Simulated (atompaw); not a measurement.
# Pseudopotential generation for ytterbium: PAW (atompaw), PBE

Aim: build the potential from the settings below, then test how well it stands in for the atom: scattering, ghost states and the plane-wave cutoff that it needs.

The numbers are computed with atompaw 4.2.0.5 (PBE, scalar-relativistic, spin-unpolarised reference atom).

## 1. Starting point

The settings as typed:

```json
{
 "element": "ytterbium (Yb, Z = 70)",
 "type": "PAW",
 "frozen core": "[Xe]",
 "valence charge": "16",
 "reference configuration": "4f14 5d0 6s2 6p0",
 "partial waves": "6s (bound): rc 3.00 bohr; 6s channel at 0.35 Ry: rc 3.00 bohr; 6p (bound, empty): rc 3.00 bohr; 6p channel at 2.3 Ry: rc 3.00 bohr; 5d (bound, empty): rc 3.00 bohr; 5d channel at 1.4 Ry: rc 3.00 bohr; 4f (bound): rc 0.75 bohr; 4f channel at 0.6 Ry: rc 0.75 bohr",
 "local potential": "troulliermartins scheme with l = 4 at 0 Ry, radius 2.90 bohr",
 "core correction": "smooth core density matched at 2.80 bohr",
 "augmentation charge": "sinc compensation charge, radius 2.60 bohr; PAW radius 3.00 bohr; waves and projectors: custom rrkj gramschmidtortho"
}
```

The nodes and maxima of the atom's own shells, from an earlier all-electron run, set the scale for the radii.

All-electron outer shells of the reference configuration (PBE, scalar-relativistic, ld1.x):

```
shell  level (eV)  outermost node (bohr)  outermost maximum (bohr)
   5s      -54.92                   0.58                      1.07
   5p      -27.42                   0.62                      1.24
   6s       -3.92                   1.47                      3.28
   4f       -3.01                      –                      0.49
   6p       -1.11                   1.81                      4.66
   5d       -0.67                   0.70                      2.12
```

## 2. The generation run

Input file Yb.input:

```
Yb 70
GGA-PBE scalarrelativistic loggrid 2001 logderivrange -2 5 176
6 6 5 4 0 0
6 1 0
5 2 0
0 0 0
c
c
c
c
c
v
c
c
c
c
v
c
c
v
v
3
3.00 2.60 2.90 2.80
y
0.35
n
y
2.3
n
y
1.4
n
y
0.6
n
custom rrkj gramschmidtortho sinc
4 0 troulliermartins
3.00
3.00
3.00
3.00
3.00
3.00
0.75
0.75
PWSCFOUT
UPFDX 0.0125d0 UPFXMIN -7.d0 UPFZMESH 70.d0
END
```

Command:

```console
$ atompaw < Yb.input > Yb.log
```

The output, the file Yb (summary file):

```text
 Completed calculations for Yb (AE)

 Exchange-correlation type: GGA, Perdew-Burke-Ernzerhof

 Radial integration grid is logarithmic 
 r0 =   9.7284957E-05 h =   6.8099470E-03   n =      2001 rmax =   8.0000000E+01

 Scalar relativistic calculation

 AEatom converged in  72 iterations
   nz     =  70.00
   delta  =       1.908638266126E-15

 All Electron Orbital energies:         
  n  l      occupancy      energy
  1  0      2.0000000E+00 -4.5014853E+03
  2  0      2.0000000E+00 -7.6265601E+02
  3  0      2.0000000E+00 -1.7190184E+02
  4  0      2.0000000E+00 -3.3818710E+01
  5  0      2.0000000E+00 -4.0371736E+00
  6  0      2.0000000E+00 -2.8813372E-01
  2  1      6.0000000E+00 -6.7208929E+02
  3  1      6.0000000E+00 -1.4460612E+02
  4  1      6.0000000E+00 -2.4861437E+01
  5  1      6.0000000E+00 -2.0157664E+00
  6  1      0.0000000E+00 -8.1342736E-02
  3  2      1.0000000E+01 -1.1139965E+02
  4  2      1.0000000E+01 -1.3078161E+01
  5  2      0.0000000E+00 -4.9093277E-02
  4  3      1.4000000E+01 -2.2178771E-01

 Total energy
   Total                    :   -28119.60969856126758

 ---
 Completed calculations for Yb (SC)

 Exchange-correlation type: GGA, Perdew-Burke-Ernzerhof

 Radial integration grid is logarithmic 
 r0 =   9.7284957E-05 h =   6.8099470E-03   n =      2001 rmax =   8.0000000E+01

 Scalar relativistic calculation

 SCatom converged in   4 iterations
   nz     =  70.00
   delta  =       2.818478319668E-15

 Valence Electron Orbital energies:         
  n  l      occupancy      energy
   6  0      2.0000000E+00 -2.8813372E-01
   6  1      0.0000000E+00 -8.1342736E-02
   5  2      0.0000000E+00 -4.9093277E-02
   4  3      1.4000000E+01 -2.2178771E-01

 Total energy
   Total                    :   -28119.60969856335578
   Valence                  :     -783.16393823009196

 PAW parameters: 
       lmax =            3
         rc =    3.0029675806369642     
        irc =         1519
   rc_shape =    2.6027982735444657     
    rc_vloc =    2.9024352794252883     
    rc_core =    2.8052684544984214     
   Vloc: Norm-conserving Troullier-Martins with l= 4;e=   0.0000E+00
   Projector type: RRKJ pseudization + Gram-Schmidt ortho.
   Sinc^2 compensation charge shape zeroed at   2.6028E+00

 Number of basis functions     8
 No.   n  nodes  l      Energy         Cp coeff         Occ
  1    6    5    0   -0.2881337E+00  0.1000000E+01  0.2000000E+01
  2  999    6    0    0.3500000E+00  0.7362714E-02  0.0000000E+00
  3    6    4    1   -0.8134274E-01  0.1000000E+01  0.0000000E+00
  4  999    5    1    0.2300000E+01  0.2250893E+00  0.0000000E+00
  5    5    2    2   -0.4909328E-01  0.1000000E+01  0.0000000E+00
  6  999    3    2    0.1400000E+01  0.9726397E+00  0.0000000E+00
  7    4    0    3   -0.2217877E+00  0.1000000E+01  0.1400000E+02
  8  999    1    3    0.6000000E+00  0.5241369E-02  0.0000000E+00

 Eigenvalues of overlap operator (in the basis of projectors):
    1        8.76194357E-02
    2        3.89008963E-01
    3        4.07085066E-01
    4        1.25041711E+00
    5        3.67615822E+00
    6        1.29127970E+01
    7        2.29028410E+01
    8        6.10306625E+01

 Orbital leakage outside PAW augmentation regions
   orb  is_core?  %out_of_sphere
   1 0    T           0.00
   2 0    T           0.00
   3 0    T           0.00
   4 0    T           0.00
   5 0    T           0.12
   6 0    F          72.41
   2 1    T           0.00
   3 1    T           0.00
   4 1    T           0.00
   5 1    T           1.20
   6 1    F          93.53
   3 2    T           0.00
   4 2    T           0.00
   5 2    F          57.52
   4 3    F           0.64

 Summary of PAW energies
   Total valence energy     :   -783.16393883455657
   Smooth energy            :    286.04359383477089
   One center               :  -1069.20753266932752
   Smooth kinetic           :    355.95560182504317
   Vloc energy              :    -59.65339833851311
   Smooth exch-corr         :    -23.06978602985170
   One-center xc            :   -562.47860424257647
```

Run time: 28 s. Hardware: 1 thread of Intel Xeon 6975P-C, shared host.

Partial waves on a coarse radial grid (AE all-electron, PS pseudo):

```
r (bohr)   4f AE   4f PS    6s AE   6s PS
   0.115  0.1694  0.0122  -0.0524  0.0134
   0.231  0.6699  0.1556  -0.0226  0.0273
   0.346  1.0271  0.5204   0.1382  0.0417
   0.462  1.1470  0.9236   0.1131  0.0571
   0.577  1.1150  1.0865  -0.0136  0.0735
   0.692  1.0185  1.0195  -0.1387  0.0912
   0.808  0.9030  0.9030  -0.2192  0.1106
   0.923  0.7913  0.7913  -0.2478  0.1314
   1.038  0.6901  0.6901  -0.2340  0.1538
   1.154  0.6005  0.6005  -0.1897  0.1779
   1.269  0.5238  0.5238  -0.1267  0.2033
   1.385  0.4573  0.4573  -0.0532  0.2303
   1.500  0.4008  0.4008   0.0232  0.2581
   1.615  0.3524  0.3524   0.0986  0.2866
   1.731  0.3104  0.3104   0.1707  0.3159
   1.846  0.2747  0.2747   0.2364  0.3449
   1.962  0.2437  0.2437   0.2962  0.3739
   2.077  0.2171  0.2171   0.3485  0.4019
   2.192  0.1940  0.1940   0.3940  0.4288
   2.308  0.1738  0.1738   0.4332  0.4543
   2.423  0.1563  0.1563   0.4659  0.4776
   2.538  0.1410  0.1410   0.4928  0.4986
   2.654  0.1274  0.1274   0.5148  0.5170
   2.769  0.1156  0.1156   0.5318  0.5324
   2.885  0.1050  0.1050   0.5447  0.5448
   3.000  0.0958  0.0958   0.5537  0.5537
```

## 3. Logarithmic derivatives

Taken from the files of the generation run. The phase is arctan(r·u′/u) with u = r·R, unwrapped, with energies in Ry. A pole is an energy at which the radial function vanishes at the test radius. The pseudo phase is shifted by a multiple of π to meet the all-electron one at the reference energy. Levels narrower than the energy grid can be missing from the poles. The last column is the largest difference on the grid between −1 and +1 Ry.

| channel | radius (bohr) | reference (Ry) | poles AE | poles PS | window around the reference with phases within 0.05 rad (Ry) | largest difference near zero (rad) |
| --- | --- | --- | --- | --- | --- | --- |
| s | 3.00 | -0.29 | 1.82 | 0.58, 1.83 | below 0.6 | 3.141 |
| p | 3.00 | -0.08 | -1.93, 3.13 | -0.45, 3.16 | above -0.4 | 3.102 |
| d | 3.00 | -0.05 | 0.66 | 0.65, 3.36 | below 2.0 | 0.009 |
| f | 3.00 | -0.22 | -0.22, 3.40 | -0.22, 3.35 | below 4.5 | 0.000 |

Phases (rad) along the scan:

```
E (Ry)    s AE    s PS    f AE    f PS
 -2.00   1.287   1.285   1.371   1.371
 -1.52   1.223   1.222   1.351   1.351
 -1.04   1.103   1.102   1.324   1.324
 -0.56   0.791   0.791   1.276   1.276
 -0.08  -0.261  -0.261  -1.834  -1.834
  0.40  -1.138  -1.138  -1.960  -1.960
  0.88  -1.394  -4.535  -2.144  -2.144
  1.36  -1.506  -4.646  -2.698  -2.699
  1.84  -1.573  -4.713  -3.926  -3.930
  2.32  -1.625  -4.765  -4.426  -4.430
  2.80  -1.673  -4.814  -4.600  -4.605
  3.28  -1.729  -4.873  -4.694  -4.701
  3.76  -1.807  -4.967  -4.763  -4.775
  4.24  -1.952  -5.191  -4.831  -4.857
  4.72  -2.355  -6.270  -4.924  -4.998
```

## 4. Plane-wave convergence, by spherical Bessel functions

A separate test, outside the generator: the pseudo-atom's Hamiltonian at the reference potential is diagonalised in spherical Bessel functions j_l(qr) that vanish at 20 bohr, with q² up to the cutoff.

All-electron valence levels (Ry): 6s -0.2881, 6p -0.0813, 5d -0.0491, 4f -0.2218. The lowest levels of each channel (Ry) by cutoff; the last column sums, over occupied levels, occupation times the distance from the level at 400 Ry. A positive value at high cutoff is not a bound level.

```
cutoff (Ry)     s #1     p #1     p #2     d #1     f #1  Σ f·Δε (mRy)
          8  -0.2881  -0.1643  -0.0812  -0.0472   0.0978        4468.7
         25  -0.2881  -0.4779  -0.0813  -0.0491   0.0978        4468.7
         50  -0.2881  -0.4780  -0.0813  -0.0491   0.0978        4468.5
        100  -0.2881  -0.4781  -0.0813  -0.0491   0.0978        4468.5
        180  -0.2881  -0.4781  -0.0813  -0.0491  -0.0869        1882.6
        400  -0.2881  -0.4781  -0.0813  -0.0491  -0.2214           0.0
```

The sum stays within 10 mRy only somewhere over 300 Ry and within 1 mRy only somewhere over 300 Ry. The sum leaves out empty levels, which can need more. Ghost test: ghost state, bound below the all-electron valence or empty levels of the same l: p at -6.5 eV.

## 5. Results

```
                                                quantity                              value
               cutoffs for 10 and 1 mRy, occupied levels        over 300 Ry and over 300 Ry
                                            bound ghosts                      p at -6.50 eV
largest phase difference near zero energy, channels read                          3.141 rad
         lowest eigenvalue of the overlap (Bessel basis)                          0.315 (d)
        share of valence orbitals outside the PAW sphere  6s 72 %, 6p 94 %, 5d 58 %, 4f 1 %
                                                UPF file                            written
```

A bound ghost (p) makes it unfit for use: electrons can fall into a state that the atom doesn't have. By its cutoff, over 300 Ry for the looser tolerance, it is very hard. The slowest occupied level is 4f: taken alone it needs over 300 Ry to come within 1 mRy, against 6 Ry or less for 6s. Of the channels read, s scatters worst near zero energy, by up to 3.14 rad. A step near π is an extra or missing state, not a misfit of shape. The pseudo curves have poles with no partner nearby in the atom's: s at 0.58 Ry, p at -0.45 Ry. At positive energy that is a spurious or a displaced resonance. These are tests on the free atom; a crystal test is still owed.
